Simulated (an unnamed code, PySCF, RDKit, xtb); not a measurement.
# CH4SSn: a search for the lowest isomer, part 2 of 2

Given the formula CH4SSn and nothing else, which arrangement of the atoms is the most stable in the gas at 400 K, and what are its properties?

xtb, the unnamed code and PySCF; isolated molecules. Earlier steps stand in the parts before.

### 12 Density, orbitals and dipole (PBE0/def2-TZVPD)

File input.yaml:

```yaml
crystal:
  periodic: [false, false, false]
  atoms:
    - {symbol: C, position_ang: [-1.987983, -0.076700, -1.638746]}
    - {symbol: S, position_ang: [-1.173865, -2.981680, -3.386578]}
    - {symbol: Sn, position_ang: [-2.912560, -1.177233, -3.379495]}
    - {symbol: H, position_ang: [-1.942291, -0.750327, -0.758188]}
    - {symbol: H, position_ang: [-2.570432, 0.827608, -1.372895]}
    - {symbol: H, position_ang: [-0.952483, 0.223695, -1.901238]}
    - {symbol: H, position_ang: [-0.450711, -2.490720, -2.337480]}
basis:
  gaussian:
    orbitals: def2-TZVPD
hamiltonian:
  xc: pbe0
output:
  forces: true
  orbitals: {seedname: orbitals}
```

Run with:

```sh
$ dft run input.yaml --threads 1 --pin off --max-ram 2610MiB --events-out events.jsonl --progress --plain --runs-dir runs
```

Standard output, shortened:

```text
Warning: RAYON_NUM_THREADS=1 ignored (pool sized by the plan → 1); use --threads N
Functional definition: PBE0
  name "PBE0"
[...]
1181 factors; their error is unknown
[...]
mean field -17765.68111955 eV, -652.8767391323 hartree, gradient 3.1e-5 eV, S^2 0.000000; 0 other end points of the search recorded, 0 dependent functions left out
[...]
reference -17765.68116400 eV, -652.8767407660 hartree; 24, 24 occupied and 151, 151 virtual orbitals, 1181 factors
Total energy: -17765.68116400 eV, -652.8767407660 hartree
Atom 0 at    -1.987983    -0.076700    -1.638746 Å, force    -0.040631    -0.047936    -0.077790 eV/Å
Atom 1 at    -1.173865    -2.981680    -3.386578 Å, force    -0.178984     0.652035     0.395680 eV/Å
Atom 2 at    -2.912560    -1.177233    -3.379495 Å, force     0.776111    -0.145338     0.556415 eV/Å
Atom 3 at    -1.942291    -0.750327    -0.758188 Å, force    -0.029772     0.308152    -0.426288 eV/Å
Atom 4 at    -2.570432     0.827608    -1.372895 Å, force     0.268743    -0.440981    -0.143055 eV/Å
Atom 5 at    -0.952483     0.223695    -1.901238 Å, force    -0.493497    -0.148504     0.109870 eV/Å
Atom 6 at    -0.450711    -2.490720    -2.337480 Å, force    -0.301970    -0.177427    -0.414833 eV/Å
Dipole moment:    -0.220614     0.372812     0.122736 e Å
```

Wall time 9 s (1 thread of Arm Neoverse V1, shared host).

### 13 Frequencies after a tight-binding relaxation (GFN2-xTB)

File start.xyz:

```xyz
7
c006a
C     -1.987983    -0.076700    -1.638746
S     -1.173865    -2.981680    -3.386578
Sn    -2.912560    -1.177233    -3.379495
H     -1.942291    -0.750327    -0.758188
H     -2.570432     0.827608    -1.372895
H     -0.952483     0.223695    -1.901238
H     -0.450711    -2.490720    -2.337480
```

Run with:

```sh
$ xtb start.xyz --gfn 2 --ohess tight
```

Standard output, shortened:

```text
* xtb version 6.7.1
[...]
          :  # basis functions                  28          :
[...]
          :  # electrons                        18          :
[...]
          :  Hamiltonian                  GFN2-xTB          :
[...]
          :  net charge                          0          :
          :  unpaired electrons                  0          :
[...]
   *** convergence criteria satisfied after 15 iterations ***
[...]
   *** GEOMETRY OPTIMIZATION CONVERGED AFTER 9 ITERATIONS ***
[...]
   *** convergence criteria satisfied after 3 iterations ***
[...]
         ::                     SUMMARY                     ::
         :::::::::::::::::::::::::::::::::::::::::::::::::::::
         :: total energy              -9.567006443923 Eh    ::
         :: gradient norm              0.000116255668 Eh/a0 ::
         :: HOMO-LUMO gap              2.997240110992 eV    ::
         ::.................................................::
         :: SCC energy                -9.631695281019 Eh    ::
         :: -> isotropic ES            0.007970953953 Eh    ::
         :: -> anisotropic ES          0.001714794150 Eh    ::
         :: -> anisotropic XC          0.001971763882 Eh    ::
         :: -> dispersion             -0.004068889008 Eh    ::
         :: repulsion energy           0.064688837097 Eh    ::
         :: add. restraining           0.000000000000 Eh    ::
         :: total charge               0.000000000000 e     ::
         :::::::::::::::::::::::::::::::::::::::::::::::::::::
[...]
         9        2.0000           -0.3774243             -10.2702 (HOMO)
        10                         -0.2672777              -7.2730 (LUMO)
[...]
     #   Z          covCN         q      C6AA      α(0)
     1   6          3.623    -0.207    25.129     7.225
     2  16          1.799    -0.395   158.452    21.187
     3  50          1.726     0.287   453.261    45.760
     4   1          0.924     0.045     2.384     2.415
     5   1          0.925     0.034     2.528     2.486
     6   1          0.924     0.045     2.385     2.415
     7   1          0.923     0.191     1.143     1.672
[...]
          | TOTAL ENERGY               -9.567006443923 Eh   |
          | TOTAL ENTHALPY             -9.517912435415 Eh   |
          | TOTAL FREE ENERGY          -9.555699215879 Eh   |
          | GRADIENT NORM               0.000116258259 Eh/α |
[...]
```

### 14 Electronic excitations (TD-B3LYP/def2-SVPD)

An in-house driver calls PySCF's response routines at TD-B3LYP/def2-SVPD; it has no typed input.

Standard output:

```text
coarse grid: 29416 points
cycle   1  E = -649.8073075684  dE = -1.990e+01  |g| = 3.083e+00  |ddm| = 9.864e+00
cycle   2  E = -583.4709173986  dE =  6.634e+01  |g| = 9.059e+00  |ddm| = 1.806e+01
cycle   3  E = -652.8235381322  dE = -6.935e+01  |g| = 7.862e-01  |ddm| = 1.598e+01
cycle   4  E = -652.1208460678  dE =  7.027e-01  |g| = 1.392e+00  |ddm| = 2.670e+00
cycle   5  E = -652.9678618124  dE = -8.470e-01  |g| = 1.504e-01  |ddm| = 1.768e+00
cycle   6  E = -652.9673951471  dE =  4.667e-04  |g| = 1.624e-01  |ddm| = 4.166e-01
cycle   7  E = -652.9760792188  dE = -8.684e-03  |g| = 2.684e-02  |ddm| = 2.030e-01
cycle   8  E = -652.9763467314  dE = -2.675e-04  |g| = 6.667e-03  |ddm| = 4.349e-02
cycle   9  E = -652.9763662719  dE = -1.954e-05  |g| = 1.657e-03  |ddm| = 1.187e-02
cycle  10  E = -652.9763672799  dE = -1.008e-06  |g| = 3.253e-04  |ddm| = 3.107e-03
final grid: 58488 points
cycle  11  E = -652.9763582394  dE = -2.257e-07  |g| = 3.441e-04  |ddm| = 6.843e-03
cycle  12  E = -652.9763582028  dE =  3.661e-08  |g| = 4.520e-04  |ddm| = 1.165e-03
cycle  13  E = -652.9763582851  dE = -8.224e-08  |g| = 8.338e-05  |ddm| = 7.186e-04
cycle  14  E = -652.9763582876  dE = -2.507e-09  |g| = 1.435e-05  |ddm| = 1.362e-04
cycle  15  E = -652.9763582876  dE = -6.708e-11  |g| = 5.228e-06  |ddm| = 2.685e-05
converged SCF energy = -652.9763582876

Static polarisability (au): isotropic 85.977, principal 63.747 88.896 105.289

Singlet excitations
state   eV       nm        f      main configurations
  1   2.8804    430.4   0.01697   H->L 0.99
  2   3.7908    327.1   0.03299   H-1->L 0.94
  3   3.8434    322.6   0.00142   H-2->L 0.99
  4   5.1057    242.8   0.13851   H->L+1 0.89
  5   5.3950    229.8   0.01030   H-1->L+1 0.99
  6   5.7488    215.7   0.02904   H->L+3 0.61, H->L+2 0.36
  7   5.9264    209.2   0.23397   H->L+2 0.50, H->L+3 0.33, H-2->L+1 0.09
  8   5.9587    208.1   0.00731   H-1->L+2 0.83, H-1->L+3 0.11

Triplet excitations (Tamm-Dancoff, eV): 2.1111 2.9596 3.5392
```

The roots found:

```tsv
excited state	energy (eV)	strength
1	2.880	0.0170
2	3.791	0.0330
3	3.843	0.0014
4	5.106	0.1385
5	5.395	0.0103
6	5.749	0.0290
7	5.926	0.2340
8	5.959	0.0073
```

### 15 The cation at the same geometry (PBE0/def2-TZVPD)

Edit input.yaml of step 12 so:

```diff
@@ -13,6 +13,7 @@
     orbitals: def2-TZVPD
+magnetization:
+  spin_polarized: true
+  initial_magnetization: 1
+total_charge: 1
 hamiltonian:
   xc: pbe0
-output:
-  forces: true
-  orbitals: {seedname: orbitals}
```

Run with:

```sh
$ dft run input.yaml --threads 1 --pin off --max-ram 2610MiB --events-out events.jsonl --progress --plain --runs-dir runs
```

Standard output:

```text
Warning: RAYON_NUM_THREADS=1 ignored (pool sized by the plan → 1); use --threads N
[... 2 set-up lines as earlier in the session ...]
  parameter a = 0.25
  parameter kappa = 0.804
  parameter beta = 0.06672455060314922
  exchange = (1 - a)*pbe_x(kappa = kappa, mu = beta*pi^2/3) + a*exact_x
  correlation = pbe_c(beta = beta)
1181 factors; their error is unknown
mean field evaluation 1: about -17741.7392 eV, gradient 5.4e1 eV
mean field evaluation 2: about -17681.2939 eV, gradient 1.0e2 eV
mean field evaluation 4: about -17756.7001 eV, gradient 6.7e0 eV
mean field evaluation 8: about -17757.0028 eV, gradient 4.0e-1 eV
mean field evaluation 16: about -17757.0990 eV, gradient 4.0e-3 eV
mean field evaluation 32: about -17757.0990 eV, gradient 2.5e-5 eV
mean field -17757.09903741 eV, -652.5613534306 hartree, gradient 7.7e-6 eV, S^2 0.760759; 4 other end points of the search recorded, 0 dependent functions left out
reference -17757.09907767 eV, -652.5613549104 hartree; 24, 23 occupied and 151, 152 virtual orbitals, 1181 factors
Total energy: -17757.09907767 eV, -652.5613549104 hartree
```

Run time: 23 s. Hardware: 1 thread of Arm Neoverse V1, shared host.

Difference from the parent: 8.58 eV.

### 16 The anion at the same geometry (PBE0/def2-TZVPD)

Edit input.yaml of step 15 so:

```diff
@@ -11,9 +11,6 @@
 basis:
-  gaussian:
-    orbitals: def2-TZVPD
-magnetization:
-  spin_polarized: true
-  initial_magnetization: 1
-total_charge: 1
-hamiltonian:
-  xc: pbe0
+  gaussian: {orbitals: def2-TZVPD}
+total_charge: -1
+magnetization: {spin_polarized: true, initial_magnetization: 1}
+hamiltonian: {xc: pbe0}
+scf: {lower_state_search: "off"}
```

Run with:

```sh
$ dft run input.yaml --threads 1 --pin off --max-ram 2610MiB --events-out events.jsonl --progress --plain --runs-dir runs
```

Standard output, shortened:

```text
Warning: RAYON_NUM_THREADS=1 ignored (pool sized by the plan → 1); use --threads N
[... 2 set-up lines as earlier in the session ...]
[...]
1181 factors; their error is unknown
[...]
mean field -17766.60935506 eV, -652.9108511582 hartree, gradient 4.5e-6 eV, S^2 0.755294; 0 other end points of the search recorded, 0 dependent functions left out
reference -17766.60939530 eV, -652.9108526369 hartree; 25, 24 occupied and 150, 151 virtual orbitals, 1181 factors
Total energy: -17766.60939530 eV, -652.9108526369 hartree
Checks for a lower state left out: stability, starts, cluster_reference, orbital_swaps, neighbouring_geometries, increment
```

Run time: 7.8 s. Hardware: 1 thread of Arm Neoverse V1, shared host.

Parent less the species with the added electron: 0.93 eV.

### 17 The triplet at the same geometry (PBE0/def2-TZVPD)

Edit input.yaml of step 16 so:

```diff
@@ -11,6 +11,9 @@
 basis:
-  gaussian: {orbitals: def2-TZVPD}
-total_charge: -1
-magnetization: {spin_polarized: true, initial_magnetization: 1}
-hamiltonian: {xc: pbe0}
-scf: {lower_state_search: "off"}
+  gaussian:
+    orbitals: def2-TZVPD
+total_charge: 0
+magnetization:
+  spin_polarized: true
+  initial_magnetization: 2
+hamiltonian:
+  xc: {name: PBE0}
```

Run with:

```sh
$ dft run input.yaml --threads 1 --pin off --max-ram 2610MiB --events-out events.jsonl --progress --plain --runs-dir runs
```

Standard output, shortened:

```text
Warning: RAYON_NUM_THREADS=1 ignored (pool sized by the plan → 1); use --threads N
[... 7 set-up lines as earlier in the session ...]
1181 factors; their error is unknown
mean field evaluation 1: about -17756.3704 eV, gradient 3.8e1 eV
mean field evaluation 2: about -17744.8848 eV, gradient 5.5e1 eV
mean field evaluation 4: about -17763.4117 eV, gradient 3.9e0 eV
mean field evaluation 8: about -17763.4962 eV, gradient 2.3e-1 eV
mean field evaluation 16: about -17763.5907 eV, gradient 2.4e-3 eV
mean field -17763.59069695 eV, -652.7999175186 hartree, gradient 4.2e-5 eV, S^2 2.005194; 2 other end points of the search recorded, 0 dependent functions left out
reference -17763.59074140 eV, -652.7999191523 hartree; 25, 23 occupied and 150, 152 virtual orbitals, 1181 factors
Total energy: -17763.59074140 eV, -652.7999191523 hartree
```

It took 15 s on 1 thread of Arm Neoverse V1, shared host.

It lies 2.09 eV above the singlet.

### 18 Stability of the closed-shell solution (PBE0/def2-SVP)

File run.py:

```python
# [CH3][Sn]#[SH]
from pyscf import gto, dft

mol = gto.Mole()
mol.atom = '''
C   -1.987983  -0.076700  -1.638746
S   -1.173865  -2.981680  -3.386578
Sn  -2.912560  -1.177233  -3.379495
H   -1.942291  -0.750327  -0.758188
H   -2.570432   0.827608  -1.372895
H   -0.952483   0.223695  -1.901238
H   -0.450711  -2.490720  -2.337480
'''
mol.basis = 'def2-svp'
mol.spin = 0
mol.max_memory = 1860
mol.ecp = {'Sn': 'def2-svp'}
mol.verbose = 3
mol.build()

calc0 = dft.RKS(mol, xc='pbe0')
calc0 = calc0.density_fit(auxbasis='def2-universal-jkfit')
calc0.grids.level = 3
calc0.max_cycle = 100
calc0.kernel()
if not calc0.converged:
    calc0 = calc0.newton().run(calc0.mo_coeff, calc0.mo_occ)

e_tot = calc0.e_tot
print(f'total energy: {e_tot:.8f} hartree')
mo_i, mo_e, stable_i, stable_e = calc0.stability(internal=True, external=True, return_status=True)
print('stable: internal', stable_i, 'external', stable_e)
```

Run with:

```sh
$ OMP_NUM_THREADS=1 python run.py
```

Standard output:

```text
converged SCF energy = -652.686014437956
total energy: -652.68601444 hartree
<class 'pyscf.df.df_jk.DFRKS'> wavefunction is stable in the internal stability analysis
<class 'pyscf.df.df_jk.DFRKS'> wavefunction is stable in the real -> complex stability analysis
<class 'pyscf.df.df_jk.DFRKS'> wavefunction is stable in the RHF/RKS -> UHF/UKS stability analysis
stable: internal True external True
```

### 19 Summary of results

The summary covers parts 1 to 2.

```
                                                       quantity                                                                    value
                                         lowest structure found                                             [CH3][Sn][SH] ‡, singlet, Cs
                                                  next finalist                      [CH3][S][SnH] ‡, singlet, 11.5 kcal/mol higher in G
                      share at equilibrium, among the finalists                                                                  100.0 %
                                                         funnel  28 starts, 21 minima at GFN2-xTB, 9 screening runs, 3 relaxed, 3 ranked
harmonic wavenumbers, lowest and highest (BLYP-D3(BJ)/def2-SVP)                                                         83 and 3052 cm⁻¹
                            rotational constants, same geometry                                            0.2289, 0.09531, 0.06817 cm⁻¹
                                dipole moment (PBE0/def2-TZVPD)                                                                   2.16 D
                                  HOMO energy (PBE0/def2-TZVPD)                                                                 -6.68 eV
                                  LUMO energy (PBE0/def2-TZVPD)                                                                 -2.57 eV
                                HOMO–LUMO gap (PBE0/def2-TZVPD)                                                                  4.12 eV
                         lowest excitation (TD-B3LYP/def2-SVPD)                                                      2.88 eV (f = 0.017)
                   strongest of the states computed, same level                                                      5.93 eV (f = 0.234)
            lowest triplet excitation, same level, Tamm-Dancoff                                                                  2.11 eV
                                     vertical ionisation energy                                                                  8.58 eV
                                     vertical electron affinity                                                                  0.93 eV
                                  vertical triplet less singlet                                                                 +2.09 eV
```

What this shows: The lowest structure found is `[CH3][Sn][SH]` ‡. The margin of 11.5 kcal/mol over the next finalist is beyond the usual error of the last level; it says nothing of structures that weren't ranked. HF/STO-3G, r2SCAN-D4/def2-SVP, BLYP-D3(BJ)/def2-SVP, HF/def2-TZVP and MP2/def2-TZVP already put its bonding pattern lowest among the structures in one piece; GFN2-xTB favours the singlet [CH3][S][SnH] ‡. A large T1 diagnostic among the finalists warns that one reference determinant may not suffice. It concerns: the finalist [CH3][SnH]=[S] (singlet). Spin-orbit coupling, which matters for elements this heavy, is left out. Lowest found is not proven lowest: the search is finite, and each finalist counts with one conformer. Patterns outside the rules of the enumeration were met only by chance.

‡ marks the bonded skeleton alone, with all bonds drawn single: no Lewis structure was assigned that passes a check against the bond lengths.
